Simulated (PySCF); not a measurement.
**CaI: the SCF solver's settings**

The same problem is solved with other solver options, one edit a run.

Program: PySCF 2.14.0. Level of theory: method and basis as typed in the scripts. These are calculated values, not measurements.

7 further runs of the same task are left out: 2 for a known fault of the program, 5 that didn't finish.

## 1. The starting structure

CaI: 2 atoms, charge 0, spin multiplicity 2.

Bond lengths: Ca1–I2 2.427 Å.

## 2. The base run

The input, input.py:

```python
from pyscf import gto, scf, mp

mol = gto.M(
    atom='Ca 0 0 0; I 0 0 2.427',
    basis='def2-svp',
    ecp={'I': 'def2-svp'},
    charge=0,
    spin=1,
    symmetry=True,
    verbose=4,
)
mf = scf.UHF(mol)
mf.kernel()
mp.MP2(mf, frozen=9).kernel()
mf.dip_moment()
print('orbital energies (hartree):', [e[max(0, n-3):n+3].round(4) for e, n in zip(mf.mo_energy, mol.nelec)])
```

Run with:

```bash
$ OMP_NUM_THREADS=1 python input.py
```

The log of this run is left out.

Base result: E(SCF) = -973.363671 Eh, 12 cycles, E(MP2) − E(SCF) = -0.22842 Eh, ⟨S²⟩ = 0.751, μ = 3.44 D (of the SCF density).

The bond length is a typed value, not an optimised one.

## 3. Level shift 1 hartree

Edit 1 changes level shift: none → 1 hartree.

input.py: that of step 2 with these lines changed.

```diff
@@ -12,2 +12,3 @@
 mf = scf.UHF(mol)
+mf.level_shift = 1.0
 mf.kernel()
```

Run with:

```bash
$ OMP_NUM_THREADS=1 python input.py
```

What it wrote (excerpt; [...] marks lines left out):

```text
[lines on the frontier levels of each cycle are left out]
PySCF version 2.14.0

[INPUT] verbose = 4
[INPUT] num. atoms = 2
[INPUT] num. electrons = 45
[INPUT] charge = 0
[INPUT] spin (= nelec alpha-beta = 2S) = 1
[INPUT] symmetry True subgroup None
[INPUT] Mole.unit = angstrom
[INPUT] Symbol           X                Y                Z      unit          X                Y                Z       unit  Magmom
[INPUT]  1 Ca     0.000000000000   0.000000000000   0.000000000000 AA    0.000000000000   0.000000000000   0.000000000000 Bohr   0.0
[INPUT]  2 I      0.000000000000   0.000000000000   2.427000000000 AA    0.000000000000   0.000000000000   4.586365304319 Bohr   0.0

nuclear repulsion = 109.018790877627
point group symmetry = Coov
symmetry origin: [0.         0.         3.32982686]
symmetry axis x: [1. 0. 0.]
symmetry axis y: [0. 1. 0.]
symmetry axis z: [0. 0. 1.]
num. orbitals of irrep A1 = 20
num. orbitals of irrep E1x = 11
num. orbitals of irrep E1y = 11
num. orbitals of irrep E2x = 4
num. orbitals of irrep E2y = 4
number of shells = 20
number of NR pGTOs = 122
number of NR cGTOs = 50
basis = def2-svp
ecp = {'I': 'def2-svp'}

******** <class 'pyscf.scf.uhf_symm.SymAdaptedUHF'> ********
method = SymAdaptedUHF
initial guess = minao
damping factor = 0
level_shift factor = 1.0
DIIS = <class 'pyscf.scf.diis.CDIIS'>
diis_start_cycle = 1
diis_space = 8
diis_damp = 0
SCF conv_tol = 1e-09
SCF conv_tol_grad = None
SCF max_cycles = 50
direct_scf = True
direct_scf_tol = 1e-13
number electrons alpha = 23  beta = 22
Freeze 0 electrons in irreps []
    45 free electrons in irreps A1 E1x E1y E2x E2y
Set gradient conv threshold to 3.16228e-05
init E= -941.536518992081

cycle= 1 E= -972.835284368327  delta_E= -31.3  |g|= 1.39  |ddm|= 5.17
cycle= 2 E= -973.271581732032  delta_E= -0.436  |g|= 0.299  |ddm|= 1.81
cycle= 3 E= -973.323788084095  delta_E= -0.0522  |g|= 0.136  |ddm|= 0.442
cycle= 4 E= -973.341592240872  delta_E= -0.0178  |g|= 0.0873  |ddm|= 0.248
cycle= 5 E= -973.35096637068  delta_E= -0.00937  |g|= 0.0608  |ddm|= 0.241
cycle= 6 E= -973.356188437656  delta_E= -0.00522  |g|= 0.0428  |ddm|= 0.202
cycle= 7 E= -973.359226945134  delta_E= -0.00304  |g|= 0.0309  |ddm|= 0.169
cycle= 8 E= -973.360947944957  delta_E= -0.00172  |g|= 0.0228  |ddm|= 0.124
cycle= 9 E= -973.361956341715  delta_E= -0.00101  |g|= 0.017  |ddm|= 0.0865
cycle= 10 E= -973.36253736593  delta_E= -0.000581  |g|= 0.013  |ddm|= 0.0596
[... 21 lines of further cycles left out ...]
cycle= 32 E= -973.36367088275  delta_E= -6.98e-08  |g|= 0.000154  |ddm|= 0.000478
cycle= 33 E= -973.363670924677  delta_E= -4.19e-08  |g|= 0.000118  |ddm|= 0.000372
cycle= 34 E= -973.363670949791  delta_E= -2.51e-08  |g|= 9.14e-05  |ddm|= 0.00029
cycle= 35 E= -973.363670965193  delta_E= -1.54e-08  |g|= 7.1e-05  |ddm|= 0.00023
cycle= 36 E= -973.363670974638  delta_E= -9.44e-09  |g|= 5.53e-05  |ddm|= 0.000184
cycle= 37 E= -973.363670980524  delta_E= -5.89e-09  |g|= 4.35e-05  |ddm|= 0.000149
cycle= 38 E= -973.363670984214  delta_E= -3.69e-09  |g|= 3.43e-05  |ddm|= 0.00012
cycle= 39 E= -973.36367098654  delta_E= -2.33e-09  |g|= 2.73e-05  |ddm|= 9.93e-05
cycle= 40 E= -973.363670988012  delta_E= -1.47e-09  |g|= 2.18e-05  |ddm|= 8.09e-05
cycle= 41 E= -973.363670988945  delta_E= -9.34e-10  |g|= 1.74e-05  |ddm|= 6.71e-05
Extra cycle  E= -973.363670989832  delta_E= -8.86e-10  |g|= 9.25e-06  |ddm|= 0.000112
converged SCF energy = -973.363670989832  <S^2> = 0.75083244  2S+1 = 2.0008323

******** <class 'pyscf.mp.ump2.UMP2'> ********
nocc = (np.int64(14), np.int64(13)), nmo = (41, 41)
frozen orbitals 9
E(UMP2) = -973.592088711347  E_corr = -0.228417721515287
E(SCS-UMP2) = -973.574234035652  E_corr = -0.210563045820056
E_corr(same-spin) = -0.0733133307672566
E_corr(oppo-spin) = -0.155104390748031
Dipole moment(X, Y, Z, Debye):  0.00000,  0.00000, -3.43946
orbital energies (hartree): [array([-0.3655, -0.3655, -0.2058,  0.0632,  0.0632,  0.0685]), array([-0.3833, -0.3655, -0.3655,  0.0051,  0.1116,  0.1182])]
```

Wall time 1.1 s (1 thread of Intel Xeon 6975P-C, shared host).

This run: E(SCF) = -973.363671 Eh (no change), 41 cycles, E(MP2) − E(SCF) = -0.22842 Eh, ⟨S²⟩ = 0.751, μ = 3.44 D (of the SCF density).

## 4. Damping 0.5

Edit 2 changes damping: none → 0.5.

input.py: that of step 2 with these lines changed.

```diff
@@ -12,2 +12,4 @@
 mf = scf.UHF(mol)
+mf.damp = 0.5
+mf.diis_start_cycle = 8
 mf.kernel()
```

Run with:

```bash
$ OMP_NUM_THREADS=1 python input.py
```

What it wrote (excerpt; [...] marks lines left out):

```text
[lines on the frontier levels of each cycle are left out]
[... 33 set-up lines left out, the same as in an earlier log ...]
damping factor = 0.5
level_shift factor = 0
[... 1 set-up line left out, the same as in an earlier log ...]
diis_start_cycle = 8
[... 11 set-up lines left out, the same as in an earlier log ...]
init E= -941.536518992081

cycle= 1 E= -972.272913816106  delta_E= -30.7  |g|= 1.58  |ddm|= 5.99
cycle= 2 E= -973.140760051999  delta_E= -0.868  |g|= 0.698  |ddm|= 2.78
cycle= 3 E= -973.328836822869  delta_E= -0.188  |g|= 0.275  |ddm|= 0.935
cycle= 4 E= -973.356141310325  delta_E= -0.0273  |g|= 0.117  |ddm|= 0.376
cycle= 5 E= -973.360590429324  delta_E= -0.00445  |g|= 0.058  |ddm|= 0.188
cycle= 6 E= -973.361866842835  delta_E= -0.00128  |g|= 0.0318  |ddm|= 0.115
cycle= 7 E= -973.362468067942  delta_E= -0.000601  |g|= 0.0188  |ddm|= 0.0757
cycle= 8 E= -973.363095185603  delta_E= -0.000627  |g|= 0.00755  |ddm|= 0.102
cycle= 9 E= -973.36336396234  delta_E= -0.000269  |g|= 0.00523  |ddm|= 0.0447
cycle= 10 E= -973.363607436885  delta_E= -0.000243  |g|= 0.0025  |ddm|= 0.0537
cycle= 11 E= -973.363661986076  delta_E= -5.45e-05  |g|= 0.00107  |ddm|= 0.0265
cycle= 12 E= -973.363670871877  delta_E= -8.89e-06  |g|= 0.000178  |ddm|= 0.0178
cycle= 13 E= -973.363670982108  delta_E= -1.1e-07  |g|= 5.54e-05  |ddm|= 0.00157
cycle= 14 E= -973.363670989489  delta_E= -7.38e-09  |g|= 1.74e-05  |ddm|= 0.000428
cycle= 15 E= -973.363670990205  delta_E= -7.16e-10  |g|= 7.66e-06  |ddm|= 8.8e-05
Extra cycle  E= -973.363670990344  delta_E= -1.39e-10  |g|= 4.57e-06  |ddm|= 2.1e-05
converged SCF energy = -973.363670990344  <S^2> = 0.7508329  2S+1 = 2.0008327

******** <class 'pyscf.mp.ump2.UMP2'> ********
nocc = (np.int64(14), np.int64(13)), nmo = (41, 41)
frozen orbitals 9
E(UMP2) = -973.592087733694  E_corr = -0.228416743350574
E(SCS-UMP2) = -973.574233225953  E_corr = -0.210562235609034
E_corr(same-spin) = -0.0733129112442162
E_corr(oppo-spin) = -0.155103832106357
Dipole moment(X, Y, Z, Debye):  0.00000,  0.00000, -3.43890
orbital energies (hartree): [array([-0.3655, -0.3655, -0.2058,  0.0632,  0.0632,  0.0685]), array([-0.3833, -0.3655, -0.3655,  0.0051,  0.1116,  0.1182])]
```

Run time: 0.87 s. Hardware: 1 thread of Intel Xeon 6975P-C, shared host.

Outcome: E(SCF) = -973.363671 Eh (no change), 15 cycles, E(MP2) − E(SCF) = -0.22842 Eh, ⟨S²⟩ = 0.751, μ = 3.44 D (of the SCF density).

The script also starts DIIS later, which adds to the count of cycles.

## 5. Smearing width 0.001 hartree

Edit 3 changes smearing width: none → 0.001 hartree; step after the SCF: mp2 → none.

input.py: that of step 2 with these lines changed.

```diff
@@ -1,2 +1,2 @@
-from pyscf import gto, scf, mp
+from pyscf import gto, scf
 
@@ -12,4 +12,4 @@
 mf = scf.UHF(mol)
+mf = scf.addons.smearing_(mf, sigma=0.001, method='fermi')
 mf.kernel()
-mp.MP2(mf, frozen=9).kernel()
 mf.dip_moment()
```

Run with:

```bash
$ OMP_NUM_THREADS=1 python input.py
```

What it wrote:

```text
[... 30 set-up lines left out, the same as in an earlier log ...]
******** <class 'pyscf.scf.smearing.SmearingSymAdaptedUHF'> ********
method = SmearingSymAdaptedUHF
[... 16 set-up lines left out, the same as in an earlier log ...]
init E= -941.536518992081
    sigma = 0.001  Optimized mu = -0.466440413099  entropy = 1.38629436112
    Total E(T) = -972.217160342687  Free energy = -972.218546637048  E0 = -972.217853489867
cycle= 1 E= -972.217160342687  delta_E= -30.7  |g|= 2.64  |ddm|= 5.76
    sigma = 0.001  Optimized mu = -0.0430590486079  entropy = 1.38631556859
    Total E(T) = -972.804075448596  Free energy = -972.805461764165  E0 = -972.804768606381
cycle= 2 E= -972.804075448596  delta_E= -0.587  |g|=  1.6  |ddm|= 4.41
    sigma = 0.001  Optimized mu = -0.0969214078815  entropy = 1.38629436112
    Total E(T) = -973.288901929308  Free energy = -973.290288223669  E0 = -973.289595076488
cycle= 3 E= -973.288901929308  delta_E= -0.485  |g|= 0.329  |ddm|= 1.52
    sigma = 0.001  Optimized mu = -0.107947873431  entropy = 1.38629436112
    Total E(T) = -973.308403505335  Free energy = -973.309789799697  E0 = -973.309096652516
cycle= 4 E= -973.308403505335  delta_E= -0.0195  |g|= 0.0423  |ddm|= 0.331
    sigma = 0.001  Optimized mu = -0.0975185766758  entropy = 1.38629436112
    Total E(T) = -973.309141493547  Free energy = -973.310527787908  E0 = -973.309834640728
cycle= 5 E= -973.309141493547  delta_E= -0.000738  |g|= 0.0122  |ddm|= 0.114
    sigma = 0.001  Optimized mu = -0.0984268452161  entropy = 1.38629436112
    Total E(T) = -973.309218851672  Free energy = -973.310605146033  E0 = -973.309911998853
cycle= 6 E= -973.309218851672  delta_E= -7.74e-05  |g|= 0.00294  |ddm|= 0.0291
    sigma = 0.001  Optimized mu = -0.0984555051707  entropy = 1.38629436112
    Total E(T) = -973.309226128746  Free energy = -973.310612423108  E0 = -973.309919275927
cycle= 7 E= -973.309226128746  delta_E= -7.28e-06  |g|= 0.000633  |ddm|= 0.0107
    sigma = 0.001  Optimized mu = -0.0984219083364  entropy = 1.38629436112
    Total E(T) = -973.309226603344  Free energy = -973.310612897705  E0 = -973.309919750524
cycle= 8 E= -973.309226603344  delta_E= -4.75e-07  |g|= 0.000112  |ddm|= 0.00251
    sigma = 0.001  Optimized mu = -0.0984167560281  entropy = 1.38629436112
    Total E(T) = -973.309226621873  Free energy = -973.310612916234  E0 = -973.309919769053
cycle= 9 E= -973.309226621873  delta_E= -1.85e-08  |g|= 4.22e-05  |ddm|= 0.000303
    sigma = 0.001  Optimized mu = -0.0984175167967  entropy = 1.38629436112
    Total E(T) = -973.309226623242  Free energy = -973.310612917603  E0 = -973.309919770422
cycle= 10 E= -973.309226623242  delta_E= -1.37e-09  |g|= 1e-05  |ddm|= 0.000102
    sigma = 0.001  Optimized mu = -0.0984182901401  entropy = 1.38629436112
    Total E(T) = -973.309226623317  Free energy = -973.310612917678  E0 = -973.309919770498
cycle= 11 E= -973.309226623317  delta_E= -7.55e-11  |g|= 1.1e-06  |ddm|= 2.58e-05
    sigma = 0.001  Optimized mu = -0.0984182890553  entropy = 1.38629436112
    Total E(T) = -973.309226623318  Free energy = -973.310612917679  E0 = -973.309919770499
Extra cycle  E= -973.309226623318  delta_E= -9.09e-13  |g|= 3.91e-07  |ddm|= 2.91e-06
converged SCF energy = -973.309226623318  <S^2> = -2.1316282e-14  2S+1 = 1
Dipole moment(X, Y, Z, Debye):  0.00000,  0.00000, -3.86770
orbital energies (hartree): [array([-0.3693, -0.3693, -0.0984,  0.0792,  0.0792,  0.0809]), array([-0.3907, -0.3693, -0.3693, -0.0984,  0.0792,  0.0792])]
```

Run time: 0.7 s. Hardware: 1 thread of Intel Xeon 6975P-C, shared host.

Outcome: E(SCF) = -973.309227 Eh, 11 cycles, ⟨S²⟩ = 0.000, μ = 3.87 D.

Smearing with one chemical potential does not keep the typed spin. The energy is that at the smeared occupations, without the entropy term. Smearing with one chemical potential need not keep the typed spin, and ⟨S²⟩ has no meaning at fractional occupations. Both spins end with the same levels: the smearing has lost the typed open shell.

## 6. Second-order solver on

Edit 4 changes second-order solver: off → on.

input.py: that of step 2 with these lines changed.

```diff
@@ -12,2 +12,3 @@
 mf = scf.UHF(mol)
+mf = mf.newton()
 mf.kernel()
```

Run with:

```bash
$ OMP_NUM_THREADS=1 python input.py
```

What it wrote (excerpt; [...] marks lines left out):

```text
[... 32 set-up lines left out, the same as in an earlier log ...]
******** <class 'pyscf.soscf.newton_ah.SecondOrderSymAdaptedUHF'> ********
method = SecondOrderSymAdaptedUHF
[... 13 set-up lines left out, the same as in an earlier log ...]
******** <class 'pyscf.scf.uhf_symm.SymAdaptedUHF'> Newton solver flags ********
SCF tol = 1e-09
conv_tol_grad = None
max. SCF cycles = 50
[... 2 set-up lines left out, the same as in an earlier log ...]
max_cycle_inner = 12
max_stepsize = 0.05
ah_start_tol = 1e+09
ah_level_shift = 0
ah_conv_tol = 1e-12
ah_lindep = 1e-14
ah_start_cycle = 1
ah_max_cycle = 40
ah_grad_trust_region = 2.5
kf_interval = 4
kf_trust_region = 5
canonicalization = True
Set conv_tol_grad to 3.16228e-05
[... 1 set-up line left out, the same as in an earlier log ...]
[... 1 set-up line left out, the same as in an earlier log ...]
[... 1 set-up line left out, the same as in an earlier log ...]
[... 1 set-up line left out, the same as in an earlier log ...]
Initial guess E= -972.272913816106  |g|= 1.57792
macro= 0  E= -973.332109276528  delta_E= -1.0592  |g|= 0.417323  3 KF 16 JK
macro= 1  E= -973.363669942377  delta_E= -0.0315607  |g|= 0.00196489  5 KF 18 JK
macro= 2  E= -973.363670990381  delta_E= -1.048e-06  |g|= 0.000122303  2 KF 10 JK
macro= 3  E= -973.363670990382  delta_E= -2.27374e-13  |g|= 1.01728e-05  1 KF 2 JK
Canonicalize SCF orbitals
macro X = 4  E=-973.363670990382  |g|= 1.01728e-05  total 12 KF 51 JK
converged SCF energy = -973.363670990382  <S^2> = 0.75083251  2S+1 = 2.0008323

******** <class 'pyscf.mp.ump2.UMP2'> ********
nocc = (np.int64(14), np.int64(13)), nmo = (41, 41)
frozen orbitals 9
E(UMP2) = -973.592087751747  E_corr = -0.228416761365095
E(SCS-UMP2) = -973.574233252795  E_corr = -0.210562262413609
E_corr(same-spin) = -0.0733129052590448
E_corr(oppo-spin) = -0.155103856106051
Dipole moment(X, Y, Z, Debye):  0.00000,  0.00000, -3.43892
orbital energies (hartree): [array([-0.3655, -0.3655, -0.2058,  0.0632,  0.0632,  0.0685]), array([-0.3833, -0.3655, -0.3655,  0.0051,  0.1116,  0.1182])]
```

It took 0.95 s on 1 thread of Intel Xeon 6975P-C, shared host.

Result: E(SCF) = -973.363671 Eh (no change), 4 macro-iterations, E(MP2) − E(SCF) = -0.22842 Eh, ⟨S²⟩ = 0.751, μ = 3.44 D (of the SCF density).

## 7. All runs together

```
                         run  E(SCF) (hartree)  from base (eV)   cycles  gap, α spin (eV)  SCF dipole (D)                           after the SCF
                        base       -973.363671               0       12              7.32            3.44  MP2 correlation -6.216 eV, core frozen
       level shift 1 hartree       -973.363671          0.0000       41              7.32            3.44  MP2 correlation -6.216 eV, core frozen
                 damping 0.5       -973.363671          0.0000       15              7.32            3.44  MP2 correlation -6.216 eV, core frozen
smearing width 0.001 hartree       -973.309227  not comparable       11               n/a            3.87                                     n/a
      second-order solver on       -973.363671          0.0000  4 macro              7.32            3.44  MP2 correlation -6.216 eV, core frozen
```

Wall time on 1 thread of Intel Xeon 6975P-C, shared host, start-up included: base 0.89 s; level shift 1 hartree 1.1 s; damping 0.5 0.87 s; smearing width 0.001 hartree 0.7 s; second-order solver on 0.95 s.

Distance from each run's final energy (log10 hartree) by cycle:

```
                         run  cycle 1  cycle 2  cycle 3  cycle 5  cycle 8  cycle 12
                        base      0.0     -0.5     -1.8     -2.9     -4.7     -10.3
       level shift 1 hartree     -0.3     -1.0     -1.4     -1.9     -2.6      -3.3
                 damping 0.5      0.0     -0.7     -1.5     -2.5     -3.2      -6.9
smearing width 0.001 hartree      0.0     -0.3     -1.7     -4.1     -7.7      done
      second-order solver on     -1.5     -6.0    < -11     done     done      done
```

The SCF energy stays the same, to the digits that matter, with level shift 1 hartree or damping 0.5 or second-order solver on. The base needs 12 cycles and the run with level shift 1 hartree needs 41.
